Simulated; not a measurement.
**AlH₄BrO₂: a reaction over two bond lengths**

The runs use an electronic-structure code; RHF/def2-SVP.

## (1) Reference: AlH4BrO2 by itself

input.yaml reads:

```yaml
crystal:
  periodic: [false, false, false]
  atoms:
    - { symbol: Al, position_ang: [-0.330386, 0.243395, -0.035007] }
    - { symbol: H, position_ang: [0.160513, -1.692819, -0.183486] }
    - { symbol: O, position_ang: [-0.763498, 0.798048, -1.581523] }
    - { symbol: O, position_ang: [-1.339974, 0.430016, 1.318877] }
    - { symbol: H, position_ang: [0.994167, -1.231944, 0.04168] }
    - { symbol: Br, position_ang: [2.425344, 0.084229, 0.494646] }
    - { symbol: H, position_ang: [-0.124175, 0.971193, -2.289049] }
    - { symbol: H, position_ang: [-1.02199, 0.397981, 2.233862] }
basis:
  gaussian: { orbitals: def2-SVP }
hamiltonian:
  xc: hf
output:
  forces: true
relax:
  f_tol: 0.02
  max_steps: 120
  constraints:
    - { distance: [0, 5] }
    - { distance: [1, 4] }
    - { distance: [0, 1] }
    - { distance: [4, 5] }
  escape_saddle: false
```

The run is started by

```console
> dft run input.yaml --threads 1 --pin off --max-ram 2560MiB --backend cpu --events-out ev --progress --plain --runs-dir out
```

**Question.** How long does this run take on 1 thread of Arm Neoverse V2, shared host, and how much memory does it need?

About 14 s, with a peak of 0.19 GiB.
